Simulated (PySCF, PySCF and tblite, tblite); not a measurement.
# C₅H₇FO₄: a path driven as rotation about a bond, and NMR exchange, part 2 of 2

PySCF and tblite. Atoms count from 0. Earlier steps stand in the parts before.

## (7) Shieldings, saddle of leg 1: PBE0/pcSseg-1

What the job is given:

```
{"job": {"kind": "nmr", "xc": "PBE0", "basis": "pcSseg-1", "pop": false}, "charge": 0, "multiplicity": 1}
C     -2.562835    -1.746850    -1.306474
O     -1.475538    -0.837029    -1.169353
C     -1.536415     0.024509    -0.153113
O     -2.408056     0.035179     0.673226
C     -0.348481     0.947969    -0.172297
F     -0.573927     2.133512    -0.803945
C      0.851114     0.684590     0.366595
O      1.119454    -0.473882     1.021654
O      1.858993     1.561094     0.292449
C      3.072536     1.208491     0.933707
H     -3.442533    -1.221655    -1.682037
H     -2.239916    -2.502506    -2.017651
H     -2.804857    -2.196557    -0.341376
H      0.332636    -1.024620     1.088944
H      2.922069     1.060020     2.005233
H      3.740888     2.048995     0.763016
H      3.494868     0.298741     0.501422
```

The program printed:

```text
coarse grid: 15200 points
cycle   1  E = -594.3878285737  dE =  1.847e+00  |g| = 1.159e+00  |ddm| = 3.715e+00
cycle   2  E = -593.8741396738  dE =  5.137e-01  |g| = 2.052e+00  |ddm| = 2.133e+00
cycle   3  E = -594.6023822558  dE = -7.282e-01  |g| = 3.367e-01  |ddm| = 1.543e+00
cycle   4  E = -594.6213906887  dE = -1.901e-02  |g| = 1.336e-01  |ddm| = 3.007e-01
cycle   5  E = -594.6243600963  dE = -2.969e-03  |g| = 2.640e-02  |ddm| = 8.079e-02
cycle   6  E = -594.6244849341  dE = -1.248e-04  |g| = 1.148e-02  |ddm| = 2.764e-02
cycle   7  E = -594.6245112356  dE = -2.630e-05  |g| = 3.065e-03  |ddm| = 9.636e-03
cycle   8  E = -594.6245131515  dE = -1.916e-06  |g| = 8.955e-04  |ddm| = 2.801e-03
final grid: 150080 points
cycle   9  E = -594.7320173380  dE = -2.960e-05  |g| = 1.597e-02  |ddm| = 2.856e-02
cycle  10  E = -594.7319556149  dE =  6.172e-05  |g| = 2.473e-02  |ddm| = 2.312e-02
cycle  11  E = -594.7320601141  dE = -1.045e-04  |g| = 3.013e-03  |ddm| = 1.509e-02
cycle  12  E = -594.7320618970  dE = -1.783e-06  |g| = 5.233e-04  |ddm| = 2.123e-03
cycle  13  E = -594.7320619387  dE = -4.170e-08  |g| = 2.273e-04  |ddm| = 4.705e-04
cycle  14  E = -594.7320619483  dE = -9.512e-09  |g| = 6.340e-05  |ddm| = 1.791e-04
cycle  15  E = -594.7320619491  dE = -8.645e-10  |g| = 1.784e-05  |ddm| = 6.262e-05
converged SCF energy = -594.7320619491

GIAO shielding tensors (ppm)
atom      isotropic    diamagn.    paramagn.     s11        s22        s33       span
  0 C      132.809     242.193    -109.383    100.890    118.870    178.668     77.778
  1 O      123.573     403.298    -279.725    -64.208    212.163    222.764    286.972
  2 C       15.612     257.980    -242.367    -87.209     61.634     72.413    159.622
  3 O     -149.425     402.413    -551.838   -468.527   -283.982    304.234    772.761
  4 C       55.009     246.552    -191.543      4.788     65.423     94.816     90.028
  5 F      385.899     470.771     -84.873    340.759    385.424    431.513     90.754
  6 C       28.631     255.353    -226.722    -40.964     38.440     88.417    129.381
  7 O      245.779     396.003    -150.224    221.326    246.160    269.851     48.525
  8 O      250.420     394.990    -144.570    184.976    282.216    284.069     99.093
  9 C      132.125     242.401    -110.276    103.367    112.684    180.323     76.955
 10 H       27.969      26.626       1.343     23.822     25.844     34.242     10.420
 11 H       27.866      27.934      -0.068     24.082     26.401     33.115      9.033
 12 H       27.371      28.570      -1.199     23.978     25.684     32.452      8.474
 13 H       28.514      36.157      -7.643     20.056     27.268     38.217     18.161
 14 H       27.699      27.844      -0.145     23.804     25.515     33.779      9.975
 15 H       27.718      26.441       1.277     23.852     25.745     33.557      9.705
 16 H       27.701      28.573      -0.872     23.685     25.649     33.769     10.084
```

Wall time 41 s (1 thread of Arm Neoverse V1, shared host); peak memory 0.93 GiB.

Key values: HOMO -6.13 eV, LUMO -0.69 eV; dipole 3.70 D.

The fields below are evaluated on a grid from the run's orbitals.

Frontier orbitals at PBE0/pcSseg-1, with the share of their density that lies nearest to each atom:

| orbital | energy (eV) | lies on |
| --- | --- | --- |
| HOMO | -6.13 | C4 39 %; C6 17 %; O8 14 % |
| LUMO | -0.69 | C2 36 %; O3 25 %; O1 11 % |

ELF in a plane through or near 7 of the atoms.

Ten even steps from '0' (0.00) to '9' (1.00):
```
0000000000000000000000000000
0000000000000000000000000000
0000000000000000000000000000
0000000000000000000000000000
0000000000000000000000000000
0000001300142000000000000000
0000015840376100000011000000
0000027980387200230365200000
0000026970155100574435200000
0006885353345300666546620000
0009999387836851446669982000
0009998272737665376159993000
0003981288602444222019980000
0000000156105771000002300000
0000000011048386100000000000
0000000000037885100000000000
0000000000012442000000000000
0000000000000000000000000000
0000000000000000000000000000
0000000000000000000000000000
```
The map spans 13.8 Å across and 9.9 Å up, centred on the molecule. Atoms in the plane (x, y in Å): C0 (3.3, 0.4), O1 (2.0, 0.0), F5 (-0.1, -2.3), O8 (-2.3, -0.7), C9 (-3.4, 0.2), H10 (4.0, -0.5), H15 (-4.3, -0.4).

On the surface of density 0.002 e/bohr³ the electrostatic potential runs from -1.52 V near O3 to 2.64 V near H13.

## (8) Shieldings, end: PBE0/pcSseg-1

What the job is given:

```
{"job": {"kind": "nmr", "xc": "PBE0", "basis": "pcSseg-1", "pop": false}, "charge": 0, "multiplicity": 1}
C     -2.370372    -1.878583    -0.889954
O     -1.301008    -1.029315    -0.487241
C     -1.628842     0.303589    -0.378269
O     -2.737038     0.706655    -0.607602
C     -0.492200     1.105527     0.034136
F     -0.753785     2.434753     0.159951
C      0.779564     0.694728     0.304718
O      1.184114    -0.576224     0.224659
O      1.691299     1.586256     0.671902
C      3.000004     1.112396     0.944260
H     -2.748212    -1.571099    -1.866229
H     -1.956375    -2.882417    -0.936136
H     -3.184206    -1.829481    -0.164888
H      0.437770    -1.139822    -0.051524
H      2.990497     0.391510     1.764335
H      3.573179     1.992735     1.224021
H      3.436209     0.643008     0.060126
```

The program printed:

```text
coarse grid: 15200 points
cycle   1  E = -594.4145593011  dE =  1.875e+00  |g| = 1.165e+00  |ddm| = 3.737e+00
cycle   2  E = -593.7708289302  dE =  6.437e-01  |g| = 2.188e+00  |ddm| = 2.675e+00
cycle   3  E = -594.6326253317  dE = -8.618e-01  |g| = 3.601e-01  |ddm| = 2.059e+00
cycle   4  E = -594.6537956852  dE = -2.117e-02  |g| = 1.331e-01  |ddm| = 3.153e-01
cycle   5  E = -594.6566658749  dE = -2.870e-03  |g| = 2.976e-02  |ddm| = 9.218e-02
cycle   6  E = -594.6568416139  dE = -1.757e-04  |g| = 1.086e-02  |ddm| = 3.151e-02
cycle   7  E = -594.6568665631  dE = -2.495e-05  |g| = 3.047e-03  |ddm| = 9.954e-03
cycle   8  E = -594.6568684551  dE = -1.892e-06  |g| = 1.029e-03  |ddm| = 2.912e-03
final grid: 150080 points
cycle   9  E = -594.7635791962  dE = -3.186e-05  |g| = 1.646e-02  |ddm| = 3.327e-02
cycle  10  E = -594.7635135256  dE =  6.567e-05  |g| = 2.549e-02  |ddm| = 2.640e-02
cycle  11  E = -594.7636252754  dE = -1.117e-04  |g| = 2.744e-03  |ddm| = 1.723e-02
cycle  12  E = -594.7636266659  dE = -1.390e-06  |g| = 5.279e-04  |ddm| = 2.010e-03
cycle  13  E = -594.7636267079  dE = -4.204e-08  |g| = 2.201e-04  |ddm| = 4.636e-04
cycle  14  E = -594.7636267176  dE = -9.667e-09  |g| = 4.833e-05  |ddm| = 1.895e-04
cycle  15  E = -594.7636267180  dE = -4.857e-10  |g| = 1.721e-05  |ddm| = 5.338e-05
converged SCF energy = -594.7636267180

GIAO shielding tensors (ppm)
atom      isotropic    diamagn.    paramagn.     s11        s22        s33       span
  0 C      133.946     241.165    -107.219    102.120    121.059    178.660     76.540
  1 O      180.740     407.285    -226.545     26.827    215.967    299.426    272.599
  2 C       20.574     253.498    -232.924    -77.997     66.009     73.709    151.705
  3 O      -72.452     398.825    -471.276   -353.283   -187.930    323.858    677.141
  4 C       57.984     245.910    -187.926     24.670     59.932     89.349     64.678
  5 F      392.421     469.610     -77.189    346.930    406.807    423.527     76.597
  6 C       17.001     256.432    -239.431    -49.628     13.250     87.381    137.009
  7 O      202.057     398.163    -196.106    160.876    196.135    249.159     88.283
  8 O      220.218     393.535    -173.317    132.827    244.810    283.015    150.188
  9 C      131.807     243.152    -111.345    102.843    112.621    179.957     77.114
 10 H       27.581      27.595      -0.014     23.592     25.267     33.884     10.292
 11 H       28.033      28.622      -0.589     24.155     26.458     33.488      9.333
 12 H       27.605      27.593       0.012     23.600     25.277     33.937     10.337
 13 H       23.383      35.129     -11.746     11.456     20.544     38.150     26.694
 14 H       27.691      28.434      -0.743     23.820     25.594     33.658      9.838
 15 H       27.623      26.338       1.285     23.617     25.913     33.337      9.720
 16 H       27.694      28.431      -0.737     23.826     25.588     33.666      9.840
```

Run time: 31 s. Hardware: 1 thread of Arm Neoverse V1, shared host; peak memory 0.97 GiB.

In short: HOMO -6.46 eV, LUMO -0.65 eV; dipole 5.26 D.

## (9) Kinetics and line shapes

What the job is given:

```
{"job": {"smiles": "COC(=O)C(F)=C(O)OC", "charge": 0, "mult": 1, "motion": "rotation", "what": "diene or enone", "atoms": [2, 4], "drives": [{"terms": [["t", [1, 2, 4, 5], 0.25], ["t", [1, 2, 4, 6], 0.25], ["t", [3, 2, 4, 5], 0.25], ["t", [3, 2, 4, 6], 0.25]], "by": 180, "n": 12}], "study": "path", "level": {"kind": "nmr", "xc": "PBE0", "basis": "pcSseg-1"}, "fields": [60, 500, 600], "first": 4, "seed": 177, "kind": "path"}, "charge": 0, "multiplicity": 1}
C     -3.064982    -1.387800    -1.231494
O     -2.083956    -0.363534    -1.273990
C     -1.068706    -0.490127    -0.427034
O     -0.958494    -1.432772     0.361398
C     -0.091047     0.562238    -0.491514
F     -0.269504     1.572568    -1.381742
C      1.009204     0.562167     0.325702
O      1.214160    -0.406222     1.204283
O      1.902257     1.537413     0.257586
C      3.011860     1.462197     1.139935
H     -3.806366    -1.123617    -1.980671
H     -2.614175    -2.355871    -1.459990
H     -3.519968    -1.437527    -0.239960
H      0.449917    -1.054962     1.123004
H      2.680353     1.471640     2.180045
H      3.612854     2.342340     0.926281
H      3.589595     0.553899     0.958250
```

The program printed:

```text
stationary points (kcal/mol above the start)
  n  kind          group   xTB      DFT    lowest mode
  0  minimum      Cs       0.00     0.00      63.9
  1  saddle       C1      18.59    26.25     -96.8
  2  minimum      Cs       6.87     6.31      53.9

GFN2-xTB energies: T/K, barrier G, reaction G (kcal/mol), k forward, k back (1/s)
 150.00    18.15     6.88   2.27e-14    0.00024
 200.00    18.13     6.85   1.29e-07        3.9
 250.00    18.12     6.81     0.0015   1.35e+03
 298.15    18.12     6.77      0.649   5.96e+04
 350.00    18.13     6.72       70.1   1.11e+06
 400.00    18.14     6.68   2.05e+03   9.11e+06
 500.00    18.19     6.58   2.33e+05   1.75e+08

PBE0/pcSseg-1 + D3(BJ) energies: T/K, barrier G, reaction G (kcal/mol), k forward, k back (1/s)
 150.00    25.81     6.32   1.58e-25   2.58e-16
 200.00    25.79     6.29   5.51e-16   4.11e-09
 250.00    25.78     6.25   3.03e-10   8.88e-05
 298.15    25.78     6.21   1.58e-06     0.0567
 350.00    25.78     6.17    0.00116       8.23
 400.00    25.80     6.12      0.134        296
 500.00    25.85     6.02        105   4.48e+04
```

Barriers by level (kcal/mol; entropies in cal/(mol K)). Zero-point and thermal terms come from xTB in every row. ΔG‡ leaves symmetry out; the rate counts equivalent paths (a factor of 2); effective ΔG‡, where given, is the barrier that would give that rate by Eyring's equation alone:

| level | ΔE‡ | with zero-point | ΔH‡ | ΔS‡ | ΔG‡ (298 K) | ΔE of reaction | k at 298 K (1/s) | effective ΔG‡ |
| --- | --- | --- | --- | --- | --- | --- | --- | --- |
| GFN2-xTB | 18.59 | 18.26 | 18.31 | 0.6 | 18.12 | 6.87 | 0.65 | 17.71 |
| PBE0/pcSseg-1 + D3(BJ) | 26.25 | 25.91 | 25.97 | 0.6 | 25.78 | 6.31 | 1.6e-06 | 25.37 |

Sites that the driver pairs across this motion, and where their lines would merge (no couplings; faster rotations or exchange between molecules can average them sooner):

| nucleus | sites: shielding (ppm) | proton frequency (MHz) | spread (Hz) | coalescence (K) | lines at 298 K |
| --- | --- | --- | --- | --- | --- |
| ¹⁷O | O3: 17.4; O3 (end): -72.5 | 600 | 7315 | not given | – |
| ¹⁹F | F5: 399.6; F5 (end): 392.4 | 600 | 4026 | not given | – |
| ¹H | H13: 19.00; H13 (end): 23.38 | 600 | 2631 | not given | – |
| ¹³C | C2: 10.4; C2 (end): 20.6 | 600 | 1537 | not given | – |
| ¹⁷O | O1: 167.0; O1 (end): 180.7 | 600 | 1119 | not given | – |
| ¹⁷O | O7: 188.9; O7 (end): 202.1 | 600 | 1073 | not given | – |
| ¹⁷O | O8: 213.1; O8 (end): 220.2 | 600 | 580 | not given | – |
| ¹³C | C6: 15.2; C6 (end): 17.0 | 600 | 276 | not given | – |

A dash: the driver gave no coalescence for this row (it judged the minor form too scarce).

Rows that set an atom against itself at the end compare its shielding in the two forms.

Lines of quadrupolar nuclei are broad, so their coalescence could hardly be seen.

## (10) What came out

What follows sums up all 2 parts.

```
                        quantity                               value
barrier (PBE0/pcSseg-1 + D3(BJ))  ΔE‡ 26.2, ΔG‡(298 K) 25.8 kcal/mol
              barrier (GFN2-xTB)                   ΔE‡ 18.6 kcal/mol
                   rate at 298 K                         1.6e-06 s⁻¹
                 end of the path         6.3 kcal/mol from the start
```

In words: DFT puts the top 26.2 kcal/mol above the start (xTB: 18.6); the rate from the DFT barrier is 1.6e-06 s⁻¹ at 298 K. An error of 1.4 kcal/mol changes that rate tenfold.
